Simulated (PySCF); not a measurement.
# C5H13BO: runs on many settings, part 2 of 2

PySCF 2.14.0. Atoms count from 0.

## 5. Spin-spin couplings: OPBE/STO-3G

Job settings and geometry (Å):

```
{"job": {"kind": "j", "xc": "OPBE", "basis": "STO-3G", "scf": {"conv": 1e-15, "max_cycle": 73}}, "charge": 0, "multiplicity": 1}
B     -0.777902     1.906997     0.961628
O     -0.377736     0.694296    -0.052770
C     -1.467626    -0.154243    -0.384071
C     -0.807163    -1.416071    -0.917996
C      0.370606    -1.561087     0.044942
C      0.742576    -0.105498     0.372456
C      1.977677     0.382695    -0.372547
H      0.207776     2.564203     1.041833
H     -1.674690     2.457071     0.412032
H     -1.094178     1.392478     1.993367
H     -2.065678    -0.366311     0.510572
H     -2.088237     0.372659    -1.109894
H     -0.453263    -1.256034    -1.937209
H     -1.475207    -2.273808    -0.907882
H      0.056031    -2.087037     0.946842
H      1.207111    -2.100480    -0.394955
H      0.880967     0.037995     1.449483
H      2.105458     1.447412    -0.197533
H      1.866583     0.217107    -1.441928
H      2.861746    -0.141665    -0.019404
```

Level: OPBE/STO-3G indirect spin-spin coupling, non-relativistic, gas phase.

Output:

```text
final grid: 148296 points
cycle   1  E = -294.6998199964  dE =  4.992e-01  |g| = 3.186e-01  |ddm| = 5.286e+00
cycle   2  E = -294.6865230859  dE =  1.330e-02  |g| = 4.103e-01  |ddm| = 9.175e-01
cycle   3  E = -294.7327132798  dE = -4.619e-02  |g| = 4.299e-02  |ddm| = 5.024e-01
cycle   4  E = -294.7332239118  dE = -5.106e-04  |g| = 1.506e-02  |ddm| = 7.107e-02
cycle   5  E = -294.7332906948  dE = -6.678e-05  |g| = 1.928e-03  |ddm| = 2.117e-02
cycle   6  E = -294.7332918688  dE = -1.174e-06  |g| = 5.208e-04  |ddm| = 3.465e-03
cycle   7  E = -294.7332919593  dE = -9.043e-08  |g| = 9.328e-05  |ddm| = 8.208e-04
cycle   8  E = -294.7332919621  dE = -2.807e-09  |g| = 1.792e-05  |ddm| = 1.492e-04
cycle   9  E = -294.7332919622  dE = -1.094e-10  |g| = 2.366e-06  |ddm| = 2.793e-05
cycle  10  E = -294.7332919622  dE = -1.592e-12  |g| = 8.949e-07  |ddm| = 4.294e-06
cycle  11  E = -294.7332919622  dE = -2.728e-12  |g| = 6.422e-08  |ddm| = 1.241e-06
cycle  12  E = -294.7332919622  dE =  2.728e-12  |g| = 2.826e-08  |ddm| = 1.285e-07
cycle  13  E = -294.7332919622  dE =  0.000e+00  |g| = 1.653e-08  |ddm| = 3.820e-08
converged SCF energy = -294.7332919622

Indirect spin-spin couplings (Hz)
  i      j    bonds     total        FC       PSO       DSO        SD
  0 B    1 O    1      3.016     3.207     0.387    -0.152    -0.426
  0 B    2 C    2     -0.547    -0.444    -0.097    -0.001    -0.005
  0 B    3 C    3      0.455     0.544    -0.000    -0.101     0.013
  0 B    4 C    3      0.188     0.263     0.002    -0.082     0.005
  0 B    5 C    2     -0.557    -0.448    -0.123     0.014    -0.000
  0 B    6 C    3      0.081     0.111     0.009    -0.030    -0.010
  0 B    7 H    1    124.182   123.905    -0.969     0.810     0.437
  0 B    8 H    1    124.039   123.773    -0.965     0.793     0.438
  0 B    9 H    1    125.570   125.327    -0.999     0.822     0.420
  0 B   10 H    3      0.160     0.114    -0.117     0.186    -0.024
  0 B   11 H    3     -0.102     0.054    -0.061    -0.076    -0.020
  0 B   12 H    4     -0.425    -0.084     0.049    -0.408     0.018
  0 B   13 H    4     -0.376    -0.032     0.063    -0.413     0.005
  0 B   14 H    4     -0.248    -0.038     0.007    -0.215    -0.002
  0 B   15 H    4     -0.434    -0.056     0.078    -0.465     0.010
  0 B   16 H    3      0.182     0.006    -0.129     0.332    -0.027
  0 B   18 H    4     -0.323    -0.052     0.026    -0.298     0.001
  0 B   19 H    4     -0.336    -0.042     0.052    -0.340    -0.007
  1 O    2 C    1     11.920    11.482     0.625    -0.186         -
  1 O    3 C    2     -0.326    -0.512     0.218    -0.032         -
  1 O    4 C    2     -0.098    -0.228     0.157    -0.028         -
  1 O    5 C    1     11.905    11.606     0.499    -0.200         -
  1 O    6 C    2     -2.709    -2.626    -0.056    -0.026         -
  1 O    7 H    2     -3.144    -3.038    -0.004    -0.102         -
  1 O    8 H    2     -3.577    -3.457    -0.022    -0.098         -
  1 O    9 H    2      2.087     2.005     0.164    -0.082         -
  1 O   10 H    2     -0.458    -0.409    -0.035    -0.014         -
  1 O   11 H    2     -7.666    -7.347    -0.293    -0.026         -
  1 O   12 H    3      0.168     0.144     0.044    -0.021         -
  1 O   13 H    3     -2.327    -2.548    -0.009     0.229         -
  1 O   14 H    3      0.247     0.124     0.030     0.093         -
  1 O   15 H    3     -0.805    -0.968    -0.026     0.189         -
  1 O   16 H    2     -1.056    -0.937    -0.065    -0.054         -
  1 O   17 H    3     -0.292    -0.057    -0.126    -0.108         -
  1 O   18 H    3     -0.086     0.014    -0.030    -0.069         -
  1 O   19 H    3     -4.950    -5.096    -0.061     0.207         -
  2 C    3 C    1     21.317    22.008    -0.950     0.259         -
  2 C    4 C    2     -1.060    -1.019    -0.097     0.055         -
  2 C    5 C    2      0.063     0.235    -0.196     0.024         -
  2 C    6 C    3      0.454     0.526    -0.004    -0.069         -
  2 C    7 H    3      3.815     4.161     0.025    -0.372         -
  2 C    8 H    3      0.452     0.394    -0.074     0.132         -
  2 C    9 H    3      0.712     0.716    -0.063     0.059         -
  2 C   10 H    1    107.010   106.307    -0.478     1.181         -
  2 C   11 H    1    109.860   109.173    -0.455     1.141         -
  2 C   12 H    2     -4.664    -4.505    -0.139    -0.020         -
  2 C   13 H    2     -1.354    -1.281    -0.002    -0.071         -
  2 C   14 H    3      0.161     0.250    -0.071    -0.018         -
  2 C   15 H    3      2.891     3.234     0.084    -0.428         -
  2 C   16 H    3      0.225     0.547    -0.042    -0.281         -
  2 C   17 H    4     -0.440    -0.138     0.028    -0.330         -
  2 C   18 H    4     -0.187    -0.057    -0.031    -0.099         -
  3 C    4 C    1     20.816    21.237    -0.663     0.243         -
  3 C    5 C    2     -1.153    -1.098    -0.111     0.057         -
  3 C    6 C    3      0.079     0.099     0.001    -0.021         -
  3 C    7 H    4      0.200     0.454     0.055    -0.309         -
  3 C    8 H    4     -0.265    -0.065     0.043    -0.243         -
  3 C    9 H    4     -0.304    -0.131     0.026    -0.199         -
  3 C   10 H    2     -3.094    -2.903    -0.129    -0.062         -
  3 C   11 H    2     -2.780    -2.573    -0.082    -0.124         -
  3 C   12 H    1    102.362   101.533    -0.215     1.043         -
  3 C   13 H    1    105.872   105.125    -0.241     0.988         -
  3 C   14 H    2     -4.033    -3.910    -0.055    -0.068         -
  3 C   15 H    2     -3.759    -3.646    -0.014    -0.098         -
  3 C   16 H    3      1.080     1.384     0.067    -0.371         -
  3 C   17 H    4     -0.335    -0.095     0.057    -0.297         -
  3 C   19 H    4     -0.246    -0.061     0.051    -0.236         -
  4 C    5 C    1     22.257    22.805    -0.837     0.289         -
  4 C    6 C    2     -0.609    -0.575    -0.055     0.021         -
  4 C    7 H    4     -0.277    -0.073     0.050    -0.255         -
  4 C   10 H    3      0.390     0.420    -0.043     0.013         -
  4 C   11 H    3      3.024     3.394     0.088    -0.458         -
  4 C   12 H    2     -3.901    -3.781    -0.064    -0.056         -
  4 C   13 H    2     -3.448    -3.313    -0.012    -0.123         -
  4 C   14 H    1    102.330   101.542    -0.252     1.040         -
  4 C   15 H    1    104.840   104.076    -0.278     1.042         -
  4 C   16 H    2     -2.718    -2.590    -0.122    -0.006         -
  4 C   17 H    3      4.314     4.643     0.068    -0.397         -
  4 C   18 H    3      1.432     1.387    -0.068     0.113         -
  4 C   19 H    3      0.358     0.348    -0.024     0.034         -
  5 C    6 C    1     24.190    24.878    -0.943     0.255         -
  5 C    7 H    3      0.439     0.381    -0.089     0.147         -
  5 C    8 H    3      4.290     4.607     0.024    -0.341         -
  5 C    9 H    3      0.853     0.811    -0.072     0.114         -
  5 C   10 H    3     -0.356    -0.183    -0.082    -0.091         -
  5 C   11 H    3      3.837     4.300     0.037    -0.499         -
  5 C   12 H    3      0.162     0.239    -0.066    -0.011         -
  5 C   13 H    3      2.750     3.057     0.083    -0.390         -
  5 C   14 H    2     -3.488    -3.401    -0.144     0.057         -
  5 C   15 H    2     -1.978    -1.971    -0.041     0.035         -
  5 C   16 H    1    111.533   110.705    -0.533     1.361         -
  5 C   17 H    2     -4.811    -4.751    -0.091     0.032         -
  5 C   18 H    2     -5.203    -5.113    -0.119     0.029         -
  5 C   19 H    2     -1.689    -1.715     0.014     0.012         -
  6 C    8 H    4     -0.345    -0.168     0.038    -0.215         -
  6 C    9 H    4     -0.231    -0.072     0.038    -0.197         -
  6 C   11 H    4     -0.488    -0.249     0.041    -0.280         -
  6 C   13 H    4     -0.474    -0.198     0.071    -0.347         -
  6 C   14 H    3      2.562     2.860     0.052    -0.350         -
  6 C   15 H    3      1.778     1.642    -0.053     0.190         -
  6 C   16 H    2     -2.587    -2.420    -0.094    -0.073         -
  6 C   17 H    1     98.588    97.909    -0.129     0.807         -
  6 C   18 H    1     98.614    97.912    -0.141     0.844         -
  6 C   19 H    1     99.682    99.044    -0.154     0.792         -
  7 H    8 H    2    -14.019   -12.785     0.106    -1.339         -
  7 H    9 H    2    -12.369   -11.199     0.081    -1.252         -
  7 H   10 H    4     -1.417    -0.388     0.186    -1.215         -
  7 H   11 H    4     -1.286    -0.309     0.168    -1.145         -
  7 H   12 H    5     -0.836    -0.033     0.186    -0.989         -
  7 H   13 H    5     -0.746     0.289     0.273    -1.308         -
  7 H   14 H    5     -0.699     0.003     0.182    -0.884         -
  7 H   15 H    5     -0.865    -0.013     0.250    -1.101         -
  7 H   16 H    4      0.661    -0.125    -0.261     1.047         -
  7 H   17 H    5      1.790     0.122    -0.407     2.075         -
  7 H   18 H    5     -0.458    -0.015     0.082    -0.525         -
  7 H   19 H    5     -0.490    -0.039     0.111    -0.562         -
  8 H    9 H    2    -12.601   -11.398     0.086    -1.288         -
  8 H   10 H    4      0.275     0.055    -0.111     0.332         -
  8 H   11 H    4      0.839    -0.083    -0.274     1.196         -
  8 H   12 H    5     -0.648    -0.012     0.157    -0.794         -
  8 H   13 H    5     -0.862    -0.096     0.217    -0.983         -
  8 H   14 H    5     -0.819    -0.032     0.197    -0.984         -
  8 H   15 H    5     -0.557     0.486     0.282    -1.325         -
  8 H   16 H    4     -1.518    -0.554     0.175    -1.139         -
  8 H   18 H    5     -0.616     0.012     0.119    -0.747         -
  8 H   19 H    5     -0.859     0.120     0.240    -1.219         -
  9 H   10 H    4      1.669     0.432    -0.399     1.636         -
  9 H   11 H    4     -0.650     0.074     0.139    -0.863         -
  9 H   12 H    5     -0.897     0.114     0.281    -1.292         -
  9 H   13 H    5     -0.616    -0.003     0.164    -0.776         -
  9 H   14 H    5      0.201     0.040    -0.091     0.251         -
  9 H   15 H    5     -0.852     0.035     0.246    -1.134         -
  9 H   16 H    4      1.610     0.251    -0.416     1.775         -
  9 H   17 H    5     -0.353    -0.006     0.061    -0.407         -
  9 H   18 H    5     -0.940     0.050     0.261    -1.251         -
  9 H   19 H    5     -0.716    -0.033     0.186    -0.869         -
 10 H   11 H    2    -10.581    -9.132     0.323    -1.771         -
 10 H   12 H    3      8.283    10.382     0.488    -2.587         -
 10 H   13 H    3      2.889     2.903    -0.135     0.121         -
 10 H   14 H    4      0.506    -0.093    -0.284     0.883         -
 10 H   15 H    4     -1.884    -0.446     0.390    -1.829         -
 10 H   17 H    5     -1.135    -0.014     0.280    -1.401         -
 10 H   18 H    5     -1.175    -0.018     0.309    -1.467         -
 10 H   19 H    5     -1.087     0.006     0.313    -1.406         -
 11 H   12 H    3      4.457     4.456    -0.143     0.145         -
 11 H   13 H    3     -0.284     0.588     0.169    -1.041         -
 11 H   14 H    4     -1.864    -0.375     0.377    -1.866         -
 11 H   15 H    4     -0.965     0.495     0.402    -1.861         -
 11 H   16 H    4     -1.856    -0.096     0.395    -2.154         -
 11 H   17 H    5     -0.776     0.050     0.142    -0.968         -
 11 H   18 H    5     -0.275     0.075     0.025    -0.375         -
 11 H   19 H    5     -0.940     0.247     0.298    -1.485         -
 12 H   13 H    2    -13.378   -11.762     0.466    -2.082         -
 12 H   14 H    3      8.071    10.114     0.515    -2.557         -
 12 H   15 H    3      5.059     4.962    -0.177     0.274         -
 12 H   16 H    4     -1.872    -0.306     0.427    -1.993         -
 12 H   17 H    5     -0.603     0.013     0.126    -0.741         -
 12 H   18 H    5      1.507     0.098    -0.426     1.835         -
 12 H   19 H    5     -0.484     0.014     0.103    -0.602         -
 13 H   14 H    3      4.881     4.847    -0.150     0.183         -
 13 H   15 H    3     -0.301     0.651     0.184    -1.136         -
 13 H   16 H    4     -1.335    -0.083     0.346    -1.598         -
 13 H   17 H    5     -0.866     0.336     0.332    -1.535         -
 13 H   18 H    5     -0.702     0.059     0.208    -0.969         -
 13 H   19 H    5     -0.816     0.146     0.281    -1.244         -
 14 H   15 H    2    -13.371   -11.829     0.412    -1.954         -
 14 H   16 H    3      6.637     6.113    -0.336     0.860         -
 14 H   17 H    4     -0.872     0.444     0.369    -1.685         -
 14 H   18 H    4     -1.694    -0.415     0.347    -1.627         -
 14 H   19 H    4     -0.948    -0.326     0.131    -0.752         -
 15 H   16 H    3      0.912     2.073     0.261    -1.422         -
 15 H   17 H    4     -1.533    -0.334     0.317    -1.516         -
 15 H   18 H    4      0.583    -0.163    -0.290     1.036         -
 15 H   19 H    4      0.660    -0.241    -0.311     1.212         -
 16 H   17 H    3      1.802     1.986    -0.044    -0.140         -
 16 H   18 H    3      8.458    10.573     0.505    -2.619         -
 16 H   19 H    3      1.206     1.326    -0.058    -0.062         -
 17 H   18 H    2    -13.931   -12.202     0.493    -2.223         -
 17 H   19 H    2    -15.016   -13.131     0.529    -2.415         -
 18 H   19 H    2    -14.233   -12.393     0.518    -2.358         -
```

Run time: 17 s. Hardware: 1 thread of Arm Neoverse N1, shared host; peak memory 0.42 GiB.

A normal end doesn't make this result sound: the basis STO-3G is minimal. Its HOMO lies at -4.08 eV, against -7.67 eV in step 2 (PBE0/pcSseg-1), a different level, so the two don't compare directly.

## 6. Nuclear shieldings: CAM-B3LYP/STO-3G

The job, as its differences from that of step 5:

```diff
@@ -1,2 +1,2 @@
-{"job": {"kind": "j", "xc": "OPBE", "basis": "STO-3G", "scf": {"conv": 1e-15, "max_cycle": 73}}, "charge": 0, "multiplicity": 1}
+{"job": {"kind": "nmr", "xc": "CAM-B3LYP", "basis": "STO-3G", "pop": false}, "charge": 0, "multiplicity": 1}
 B     -0.777902     1.906997     0.961628
```

Level: GIAO CAM-B3LYP/STO-3G NMR shielding, non-relativistic, gas phase.

Output:

```text
coarse grid: 15664 points
cycle   1  E = -294.5622728117  dE =  1.008e+00  |g| = 3.359e-01  |ddm| = 5.221e+00
cycle   2  E = -294.5863819080  dE = -2.411e-02  |g| = 2.528e-01  |ddm| = 7.203e-01
cycle   3  E = -294.6032858902  dE = -1.690e-02  |g| = 2.307e-02  |ddm| = 2.936e-01
cycle   4  E = -294.6034702684  dE = -1.844e-04  |g| = 9.401e-03  |ddm| = 4.589e-02
cycle   5  E = -294.6034981181  dE = -2.785e-05  |g| = 7.541e-04  |ddm| = 1.342e-02
cycle   6  E = -294.6034983130  dE = -1.949e-07  |g| = 1.963e-04  |ddm| = 1.332e-03
final grid: 148296 points
cycle   7  E = -294.5804732188  dE = -8.590e-06  |g| = 3.075e-03  |ddm| = 1.172e-02
cycle   8  E = -294.5804749621  dE = -1.743e-06  |g| = 1.978e-03  |ddm| = 6.310e-03
cycle   9  E = -294.5804760851  dE = -1.123e-06  |g| = 2.112e-04  |ddm| = 2.475e-03
cycle  10  E = -294.5804760980  dE = -1.287e-08  |g| = 1.886e-05  |ddm| = 2.638e-04
cycle  11  E = -294.5804760982  dE = -2.377e-10  |g| = 6.156e-06  |ddm| = 5.958e-05
converged SCF energy = -294.5804760982

GIAO shielding tensors (ppm)
atom      isotropic    diamagn.    paramagn.     s11        s22        s33       span
  0 B      124.710     195.803     -71.093     97.775     99.862    176.495     78.720
  1 O      372.321     374.733      -2.412    286.364    400.793    429.807    143.443
  2 C      169.911     248.444     -78.533    128.852    161.200    219.681     90.829
  3 C      206.748     246.760     -40.012    186.167    213.722    220.354     34.187
  4 C      202.525     246.603     -44.077    178.475    208.522    220.579     42.103
  5 C      162.827     248.069     -85.242    126.913    147.514    214.054     87.141
  6 C      215.587     245.756     -30.169    205.642    210.143    230.977     25.335
  7 H       31.374      33.895      -2.521     27.431     28.938     37.754     10.323
  8 H       31.457      32.998      -1.541     27.797     28.802     37.774      9.977
  9 H       31.693      34.311      -2.618     28.233     28.954     37.892      9.658
 10 H       30.152      32.595      -2.443     24.960     28.811     36.685     11.725
 11 H       29.790      31.226      -1.436     24.372     27.739     37.259     12.887
 12 H       31.341      31.995      -0.653     26.826     27.670     39.528     12.702
 13 H       31.571      30.113       1.458     26.341     27.301     41.070     14.730
 14 H       31.188      32.219      -1.031     26.274     27.827     39.464     13.191
 15 H       31.590      31.582       0.008     25.836     29.113     39.821     13.985
 16 H       29.822      33.710      -3.888     26.422     27.827     35.216      8.794
 17 H       31.223      31.132       0.090     24.792     29.487     39.389     14.597
 18 H       31.914      32.176      -0.262     26.358     30.640     38.744     12.386
 19 H       32.040      30.580       1.461     26.616     28.642     40.864     14.248
```

Wall time 11 s (1 thread of Arm Neoverse N1, shared host); peak memory 0.45 GiB.

In short: δ C5 74.2, C2 67.1, C4 34.5, C3 30.2, H11 3.33, H16 3.30 ppm.

## 7. Run by run: NMR shifts

Shifts (ppm) of some atoms, chosen among heavy atoms and hydrogens apart, means over like atoms, with basis size and wall time:

| run | C5 | C2 | C3 | C6 | H11 | H7 | O1 | functions | time |
| --- | --- | --- | --- | --- | --- | --- | --- | --- | --- |
| PBE0/pcSseg-1 | 86.1 | 80.3 | 28.0 | 23.4 | 4.38 | 2.94 | 67.2 | 184 | 1.9 min |
| CAM-B3LYP/STO-3G | 74.2 | 67.1 | 30.2 | 21.4 | 3.33 | 1.61 | -28.5 | 48 | 11 s |

## 8. Summary of results

This closing draws on all 2 parts.

```
                                                              quantity                                                     value
                                ¹³C shifts against TMS (PBE0/pcSseg-1)                          86.1, 80.3, 34.8, 28.0, 23.4 ppm
¹H shifts against TMS (PBE0/pcSseg-1, means over atoms taken as alike)  4.38, 4.31, 3.76, 2.94, 2.26, 2.01, 1.76, 1.62, 1.35 ppm
                           ¹¹B shifts against BF3·OEt2 (PBE0/pcSseg-1)                                                  -4.0 ppm
                                ¹⁷O shifts against H2O (PBE0/pcSseg-1)                                                  67.2 ppm
                                              range of the shift of O1                                         -28.5 to 67.2 ppm
                                         property runs in this session           5, of which 2 failed and 2 gave unsound results
```

In words: Single values in the summary come from the first sound run of each kind (PBE0/pcSseg-1), which need not be the best level. At PBE0/pcSseg-1: The largest span, 147 ppm, is at O1, where the paramagnetic term is -133 ppm. Among the atoms with a shift in every run: Across the 2 runs the shift of O1 moves most, between -28.5 (CAM-B3LYP/STO-3G) and 67.2 ppm (PBE0/pcSseg-1). A minimal basis is unusable for shieldings, so that end is no result.
